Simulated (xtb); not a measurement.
# quartet C2H8AsGe: levels of theory compared

Wanted: a comparison of 3 runs (GFN2-xTB, GFN0-xTB, GFN1-xTB) of quartet C2H8AsGe. 

The results are computed with xtb 6.7.1.

7 further runs of the same task are left out: 7 set aside as unsound or not needed.

### 1 The structure to begin with

C2H8AsGe: 12 atoms, total charge 0, spin state quartet. SMILES of the parent species: `[CH2]C[AsH][GeH3]`. Geometry: a GFN2-xTB relaxation, a rough one for these elements and not checked as a minimum. This is one conformer, not always the lowest. That shape belongs to the parent species and isn't relaxed for this state.

Bond lengths: C1–C2 1.417 Å, C2–As3 2.167 Å, As3–Ge4 2.379 Å, C1–H5 1.075 Å, C1–H6 1.075 Å, C2–H7 1.089 Å, C2–H8 1.089 Å, As3–H9 1.507 Å, Ge4–H10 1.508 Å, Ge4–H11 1.513 Å, Ge4–H12 1.508 Å. Some angles: C1–C2–As3 112.1°, C2–As3–Ge4 95.0°, C1–C2–H7 114.1°, C1–C2–H8 114.1°, As3–C2–H7 101.8°, As3–C2–H8 101.8°, C2–C1–H5 120.9°, C2–C1–H6 120.7°, C2–As3–H9 92.0°, Ge4–As3–H9 90.8°.

### 2 Energy and gradient at GFN2-xTB (run 1)

Contents of coord:

```
$coord
     -4.317343893365      1.322902773544      0.670777185197  c
     -1.931375688413      1.039084806887     -0.509262293325  c
      1.111347933892      0.767644546345      2.218368394959  as
      4.007939034980     -1.170515258854     -0.620775031940  ge
     -5.014728422397      3.160151203689      1.187957430985  h
     -5.347187939502     -0.298501138646      1.334278924815  h
     -1.348073925524      2.665042959037     -1.628414796113  h
     -1.715663451286     -0.719210865771     -1.554772169036  h
      0.215088627505     -1.784090434259      3.110753762791  h
      6.081516614271     -2.723700057946      0.565689515407  h
      2.836441118541     -2.951752206665     -2.525411095689  h
      5.422077785821      0.692943672639     -2.249189828052  h
$end
```

Launch:

```sh
xtb coord --grad -u 3 > run.log 2> xtb.err
```

Standard output:

```text
* xtb version 6.7.1
[...]
          :  # basis functions                  36          :
[...]
          :  # electrons                        25          :
[...]
          :  Hamiltonian                  GFN2-xTB          :
[...]
          :  net charge                          0          :
          :  unpaired electrons                  3          :
[...]
   *** convergence criteria satisfied after 17 iterations ***
[...]
         ::                     SUMMARY                     ::
         :::::::::::::::::::::::::::::::::::::::::::::::::::::
         :: total energy             -12.359558999683 Eh    ::
         :: gradient norm              0.077641901350 Eh/a0 ::
         :: HOMO-LUMO gap              0.226188815759 eV    ::
         ::.................................................::
         :: SCC energy               -12.486234845120 Eh    ::
         :: -> isotropic ES            0.003986365113 Eh    ::
         :: -> anisotropic ES          0.002053716747 Eh    ::
         :: -> anisotropic XC          0.006769537133 Eh    ::
         :: -> dispersion             -0.007603337370 Eh    ::
         :: repulsion energy           0.126675845438 Eh    ::
         :: add. restraining           0.000000000000 Eh    ::
         :: total charge               0.000000000207 e     ::
         :::::::::::::::::::::::::::::::::::::::::::::::::::::
[...]
        14        0.9876           -0.1868328              -5.0840 (HOMO)
        15        0.0124           -0.1785206              -4.8578 (LUMO)
[...]
     #   Z          covCN         q      C6AA      α(0)
     1   6 c        2.855    -0.116    30.933     9.116
     2   6 c        3.699    -0.111    22.807     6.830
     3  33 as       2.805     0.086   211.907    26.683
     4  32 ge       3.748     0.126   169.203    23.350
     5   1 h        0.926     0.021     2.713     2.576
     6   1 h        0.926     0.016     2.802     2.618
     7   1 h        0.925     0.026     2.639     2.540
     8   1 h        0.925     0.035     2.515     2.480
     9   1 h        0.971    -0.015     3.329     2.852
    10   1 h        0.936    -0.013     3.296     2.839
    11   1 h        0.935    -0.018     3.393     2.880
    12   1 h        0.936    -0.036     3.754     3.029
[...]
          | TOTAL ENERGY              -12.359558999683 Eh   |
          | GRADIENT NORM               0.077641901350 Eh/α |
          | HOMO-LUMO GAP               0.226188815759 eV   |
           -------------------------------------------------
[...]
```

Standard error:

```text
normal termination of xtb
```

It took 0.062 s on 1 thread of AMD EPYC 7R13 (Zen 3), shared host.

### 3 Energy and gradient at GFN0-xTB (run 2)

Contents of .CHRG:

```
0
```

Contents of .UHF:

```
3
```

Contents of input.xyz:

```xyz
12

C     -2.28464000     0.70005000     0.35496000
C     -1.02204000     0.54986000    -0.26949000
As     0.58810000     0.40622000     1.17391000
Ge     2.12091000    -0.61941000    -0.32850000
H     -2.65368000     1.67228000     0.62864000
H     -2.82961000    -0.15796000     0.70607000
H     -0.71337000     1.41028000    -0.86172000
H     -0.90789000    -0.38059000    -0.82275000
H      0.11382000    -0.94410000     1.64614000
H      3.21820000    -1.44132000     0.29935000
H      1.50098000    -1.56200000    -1.33639000
H      2.86924000     0.36669000    -1.19022000
```

Launch:

```sh
xtb --grad --gfn 0 -P 1 -- input.xyz > out.txt
```

Standard output:

```text
* xtb version 6.7.1
[...]
          :  # basis functions                  44          :
[...]
          :  # electrons                        25          :
[...]
 Zeroth order Hamiltonian       ...        0 min,  0.000 sec ( 10.312%)
[...]
         ::                     SUMMARY                     ::
         :::::::::::::::::::::::::::::::::::::::::::::::::::::
         :: total energy             -12.999211688419 Eh    ::
         :: gradient norm              0.084421381237 Eh/a0 ::
         :: HOMO-LUMO gap              1.093996370311 eV    ::
         ::.................................................::
         :: H0 energy                -13.056451584726 Eh    ::
         :: repulsion energy           0.144716755381 Eh    ::
         :: electrostat energy        -0.084388492586 Eh    ::
         :: -> Gsolv                   0.000000000000 Eh    ::
         ::    -> Gsasa                0.000000000000 Eh    ::
         ::    -> Gshift               0.000000000000 Eh    ::
         :: dispersion energy         -0.003088366488 Eh    ::
         :: short-range corr.          0.000000000000 Eh    ::
         :: add. restraining           0.000000000000 Eh    ::
         :: total charge              -0.000000000000 e     ::
         :::::::::::::::::::::::::::::::::::::::::::::::::::::
[...]
        14        1.0000           -0.2535889              -6.9005 (HOMO)
        15                         -0.2133853              -5.8065 (LUMO)
[...]
     #   Z          covCN         q      C6AA      α(0)
     1   6 C        2.855    -0.386    41.407    10.513
     2   6 C        3.699    -0.090    25.019     7.237
     3  33 As       2.805    -0.120   240.667    28.193
     4  32 Ge       3.748     0.582   174.900    23.584
     5   1 H        0.926     0.151     1.385     1.841
     6   1 H        0.926     0.149     1.399     1.850
     7   1 H        0.925     0.067     2.122     2.278
     8   1 H        0.925     0.057     2.235     2.338
     9   1 H        0.971     0.018     2.763     2.598
    10   1 H        0.936    -0.144     7.362     4.242
    11   1 H        0.935    -0.142     7.274     4.217
    12   1 H        0.936    -0.142     7.281     4.219
[...]
          | TOTAL ENERGY              -12.999211688419 Eh   |
          | GRADIENT NORM               0.084421381237 Eh/α |
          | HOMO-LUMO GAP               1.093996370311 eV   |
           -------------------------------------------------
[...]
```

Standard error:

```text
normal termination of xtb
```

It took 0.053 s on 1 thread of AMD EPYC 7R13 (Zen 3), shared host.

### 4 Energy and forces at GFN1-xTB (run 3)

Contents of geom.xyz:

```xyz
12
start
C     -2.284640     0.700050     0.354960
C     -1.022040     0.549860    -0.269490
As     0.588100     0.406220     1.173910
Ge     2.120910    -0.619410    -0.328500
H     -2.653680     1.672280     0.628640
H     -2.829610    -0.157960     0.706070
H     -0.713370     1.410280    -0.861720
H     -0.907890    -0.380590    -0.822750
H      0.113820    -0.944100     1.646140
H      3.218200    -1.441320     0.299350
H      1.500980    -1.562000    -1.336390
H      2.869240     0.366690    -1.190220
```

Launch:

```sh
xtb geom.xyz --gfn 1 -c 0 --uhf 3 --grad --parallel 1 | tee xtb.out
```

Standard output:

```text
* xtb version 6.7.1
[...]
          :  # basis functions                  44          :
[...]
          :  # electrons                        25          :
[...]
          :  Hamiltonian                  GFN1-xTB          :
[...]
          :  net charge                          0          :
          :  unpaired electrons                  3          :
[...]
   *** convergence criteria satisfied after 16 iterations ***
[...]
         ::                     SUMMARY                     ::
         :::::::::::::::::::::::::::::::::::::::::::::::::::::
         :: total energy             -12.326243403348 Eh    ::
         :: gradient norm              0.062695929783 Eh/a0 ::
         :: HOMO-LUMO gap              0.417730006605 eV    ::
         ::.................................................::
         :: SCC energy               -12.449676364413 Eh    ::
         :: -> electrostatic           0.015524875020 Eh    ::
         :: repulsion energy           0.127804903419 Eh    ::
         :: dispersion energy         -0.004371942354 Eh    ::
         :: halogen bond corr.         0.000000000000 Eh    ::
         :: add. restraining           0.000000000000 Eh    ::
         :: total charge               0.000000000019 e     ::
         :::::::::::::::::::::::::::::::::::::::::::::::::::::
[...]
        14        0.9997           -0.2462513              -6.7008 (HOMO)
        15        0.0003           -0.2309000              -6.2831 (LUMO)
[...]
     #   Z sym  total        # sym  WBO       # sym  WBO       # sym  WBO
 ---------------------------------------------------------------------------
     1   6 C    3.329 --     2 C    1.150     6 H    0.985     5 H    0.983
                             3 As   0.146
     2   6 C    3.897 --     1 C    1.150     7 H    0.955     8 H    0.925
                             3 As   0.711     4 Ge   0.123
     3  33 As   2.938 --     4 Ge   1.043     9 H    0.907     2 C    0.711
                             1 C    0.146
     4  32 Ge   4.067 --     3 As   1.043    12 H    0.922    10 H    0.917
                            11 H    0.910     2 C    0.123
     5   1 H    1.003 --     1 C    0.983
     6   1 H    1.006 --     1 C    0.985
     7   1 H    1.024 --     2 C    0.955
     8   1 H    1.008 --     2 C    0.925
     9   1 H    1.005 --     3 As   0.907
[...]
          | TOTAL ENERGY              -12.326243403348 Eh   |
          | GRADIENT NORM               0.062695929783 Eh/α |
          | HOMO-LUMO GAP               0.417730006605 eV   |
           -------------------------------------------------
[...]
```

Standard error:

```text
normal termination of xtb
```

It took 0.061 s on 1 thread of AMD EPYC 7R13 (Zen 3), shared host.

### 5 The series

| run | level | energy (Eh) | dipole moment (D) | HOMO energy (eV) | LUMO energy (eV) | wall time |
| --- | --- | --- | --- | --- | --- | --- |
| 1 | GFN2-xTB | -12.359559 | 0.94 | -5.08 | -4.86 | 0.062 s |
| 2 | GFN0-xTB | -12.999212 | 3.85 | -6.90 | -5.81 | 0.053 s |
| 3 | GFN1-xTB | -12.326243 | 1.06 | -6.70 | -6.28 | 0.061 s |

### 6 Summary of results

| quantity | value |
| --- | --- |
| run 3: total energy | -12.32624 Eh |
| run 3: dipole moment | 1.06 D |
| run 3: HOMO energy (partly filled) | -6.70 eV |
| run 3: LUMO energy | -6.28 eV |
| run 3: dispersion energy | -11.48 kJ/mol |
| run 3: largest force on an atom | 2.017 eV/Å |

The dipole moment (its size) runs from 0.94 D (GFN2-xTB) to 3.85 D (GFN0-xTB). Force-field and semi-empirical energies have zeros of their own, so their totals don't compare. All runs together took 0.18 s, the longest 0.062 s.
